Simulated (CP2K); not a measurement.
# CH4F2NSi (SMILES [CH2][Si](N)(F)F): PM3

Aim: the vertical doublet–quartet gap of CH4F2NSi at PM3, from 2 runs. 

The results are computed with CP2K 2026.2.

6 further runs of the same task are left out: 2 that didn't finish, 4 set aside as unsound or not needed.

### 1 The molecule

CH4F2NSi: 9 atoms, total charge 0, spin state doublet. As SMILES, `[CH2][Si](N)(F)F`. The coordinates come from a PBE0-D4/def2-TZVP relaxation. This is one conformer, not always the lowest.

Bond lengths: C1–Si2 1.823 Å, Si2–N3 1.688 Å, Si2–F4 1.594 Å, Si2–F5 1.591 Å, C1–H6 1.085 Å, C1–H7 1.085 Å, N3–H8 1.006 Å, N3–H9 1.007 Å. Some angles: C1–Si2–N3 112.1°, C1–Si2–F4 106.9°, C1–Si2–F5 113.0°, N3–Si2–F4 114.7°, N3–Si2–F5 105.8°, F4–Si2–F5 104.2°, Si2–C1–H6 122.3°, Si2–C1–H7 122.4°, Si2–N3–H8 121.8°, Si2–N3–H9 121.2°.

### 2 A single-point energy at PM3

File molecule.xyz:

```xyz
9

C     -0.763100     1.160900    -0.667300
Si     0.513100    -0.062600    -0.222300
N      0.040900    -1.027100     1.079700
F      0.867500    -0.865400    -1.552600
F      1.891100     0.605000     0.209000
H     -1.341000     1.694200     0.079700
H     -0.975600     1.430100    -1.696400
H     -0.863600    -1.465700     1.112900
H      0.719500    -1.515700     1.640200
```

File gas.inp:

```
&GLOBAL
  PROJECT_NAME gas
  RUN_TYPE ENERGY
  PRINT_LEVEL MEDIUM
&END GLOBAL

&FORCE_EVAL
  METHOD Quickstep
  &DFT
    MULTIPLICITY 2
    LSD T
    &QS
      METHOD PM3
      EPS_DEFAULT 1.0E-10
      &SE
        &COULOMB
          CUTOFF [angstrom] 50
          RC_RANGE [angstrom] 0
        &END COULOMB
        &EXCHANGE
          CUTOFF [angstrom] 50
          RC_RANGE [angstrom] 0
        &END EXCHANGE
      &END SE
    &END QS
    &POISSON
      PERIODIC NONE
      POISSON_SOLVER ANALYTIC
    &END POISSON
    &SCF
      SCF_GUESS ATOMIC
      EPS_SCF 1.0E-06
      MAX_SCF 50
      &OT
        MINIMIZER DIIS
        PRECONDITIONER FULL_SINGLE_INVERSE
      &END OT
      &OUTER_SCF
        EPS_SCF 1.0E-06
        MAX_SCF 8
      &END OUTER_SCF
    &END SCF
    &PRINT
      &MOMENTS
        PERIODIC F
        REFERENCE COM
        MAX_MOMENT 1
      &END MOMENTS
      &MO_CUBES
        NLUMO 3
        NHOMO -1
        WRITE_CUBE F
      &END MO_CUBES
      &HIRSHFELD OFF
      &END HIRSHFELD
    &END PRINT
  &END DFT
  &SUBSYS
    &CELL
      ABC 13.2 13.2 13.3
      PERIODIC NONE
    &END CELL
    &TOPOLOGY
      COORD_FILE_NAME molecule.xyz
      COORD_FILE_FORMAT XYZ
      &CENTER_COORDINATES
      &END CENTER_COORDINATES
    &END TOPOLOGY
  &END SUBSYS
&END FORCE_EVAL
```

Run with:

```
$ OMP_NUM_THREADS=1 cp2k.psmp gas.inp > gas.out
```

Output:

```text
CP2K| version string:                                       CP2K version 2026.2
[...]
 GLOBAL| Method name                                                        CP2K
[...]
 GLOBAL| Run type                                                         ENERGY
[...]
                             - Atoms:                                          9
[...]
                             - Spherical basis functions:                     24
[...]
 Number of electrons:                                                         16
[...]
     1 OT DIIS     0.80E-01    0.0     0.10877657       -43.2216093486 -4.32E+01
[...]
    23 OT DIIS     0.80E-01    0.0     0.00000097       -47.7546007975 -2.71E-10
  *** SCF run converged in    23 steps ***
  Core-core repulsion energy [eV]:                           2044.74886159544508
  Core Hamiltonian energy [eV]:                             -2199.20833869976104
  Two-electron integral energy [eV]:                        -2290.01859222561825
  Electronic energy [eV]:                                   -3344.21763481257040
  Total energy [eV]:                                        -1299.46877321712532
  Atomic reference energy [eV]:                              1291.64611921191363
  Heat of formation [kcal/mol]:                              -180.39470115221678
[...]
 SE_DIPOLE| Moment [Debye]          1.58545002       0.58893198      -0.88015032
 SE_DIPOLE| Derivative [a.u.]       0.00000000       0.00000000       0.00000000
 *** WARNING in qs_scf_post_se.F:140 :: Printing of MO cube files not ***
 *** implemented for Semi-Empirical method.                           ***
 ENERGY| Total FORCE_EVAL ( QS ) energy [hartree]            -47.754600797490568
[...]
```

Wall time 1.3 s (1 thread of Arm Neoverse V1, shared host).

### 3 The quartet, same level

molecule.xyz is that of step 2.

File qs.inp:

```
&GLOBAL
  PROJECT qs
  RUN_TYPE ENERGY
  PRINT_LEVEL MEDIUM
&END GLOBAL

&FORCE_EVAL
  METHOD Quickstep
  &DFT
    CHARGE 0
    MULTIPLICITY 4
    SPIN_POLARIZED T
    # Quickstep
    &QS
      METHOD PM3
      EPS_DEFAULT 1.0E-10
      &SE
        &COULOMB
          CUTOFF [angstrom] 50
          RC_RANGE [angstrom] 0
        &END COULOMB
        &EXCHANGE
          CUTOFF [angstrom] 50
          RC_RANGE [angstrom] 0
        &END EXCHANGE
      &END SE
    &END QS
    # cluster boundary conditions
    &POISSON
      PERIODIC NONE
      POISSON_SOLVER ANALYTIC
    &END POISSON
    # self-consistent field
    &SCF
      SCF_GUESS ATOMIC
      EPS_SCF 1.0E-06
      MAX_SCF 50
      &OT ON
        MINIMIZER DIIS
        PRECONDITIONER FULL_SINGLE_INVERSE
      &END OT
      &OUTER_SCF
        EPS_SCF 1.0E-06
        MAX_SCF 8
      &END OUTER_SCF
    &END SCF
    &PRINT
      &MOMENTS
        PERIODIC F
        REFERENCE COM
        MAX_MOMENT 1
      &END MOMENTS
      &MO_CUBES
        NLUMO 3
        NHOMO -1
        WRITE_CUBE F
      &END MO_CUBES
      &HIRSHFELD OFF
      &END HIRSHFELD
    &END PRINT
  &END DFT
  # atoms, cell and kinds
  &SUBSYS
    # vacuum box
    &CELL
      ABC [angstrom] 13.2 13.2 13.3
      PERIODIC NONE
    &END CELL
    &TOPOLOGY
      COORD_FILE_NAME molecule.xyz
      COORD_FILE_FORMAT XYZ
      &CENTER_COORDINATES
      &END CENTER_COORDINATES
    &END TOPOLOGY
  &END SUBSYS
&END FORCE_EVAL
```

Run with:

```
$ OMP_NUM_THREADS=1 cp2k.psmp -i qs.inp > qs.out 2>&1
```

Output:

```text
CP2K| version string:                                       CP2K version 2026.2
[...]
 GLOBAL| Method name                                                        CP2K
[...]
 GLOBAL| Run type                                                         ENERGY
[...]
                             - Atoms:                                          9
[...]
                             - Spherical basis functions:                     24
[...]
 Number of electrons:                                                         17
[...]
     1 OT DIIS     0.80E-01    0.0     0.11628038       -43.1887037592 -4.32E+01
[...]
    29 OT DIIS     0.80E-01    0.0     0.00000068       -47.6632681529 -1.25E-09
  *** SCF run converged in    29 steps ***
  Core-core repulsion energy [eV]:                           2044.74886159544508
  Core Hamiltonian energy [eV]:                             -2183.47618920192372
  Two-electron integral energy [eV]:                        -2316.51231591940495
  Electronic energy [eV]:                                   -3341.73234716162597
  Total energy [eV]:                                        -1296.98348556618112
  Atomic reference energy [eV]:                              1291.64611921191363
  Heat of formation [kcal/mol]:                              -123.08260186076635
[...]
 SE_DIPOLE| Moment [Debye]          2.04653369       1.59502579      -2.74180049
 SE_DIPOLE| Derivative [a.u.]       0.00000000       0.00000000       0.00000000
 *** WARNING in qs_scf_post_se.F:140 :: Printing of MO cube files not ***
 *** implemented for Semi-Empirical method.                           ***
 ENERGY| Total FORCE_EVAL ( QS ) energy [hartree]            -47.663268152886928
[...]
```

Wall time 1.4 s (1 thread of Arm Neoverse V1, shared host).

### 4 Outcome

At PM3:

```
                                        quantity            value
                           doublet: total energy     -47.75460 Eh
                          doublet: dipole moment           1.91 D
                      doublet: heat of formation  -180.4 kcal/mol
                           quartet: total energy     -47.66327 Eh
                          quartet: dipole moment           3.77 D
                      quartet: heat of formation  -123.1 kcal/mol
vertical energy of the quartet above the doublet         2.485 eV
```

What this shows: At this shape the quartet lies 2.49 eV (240 kJ/mol) above the doublet.
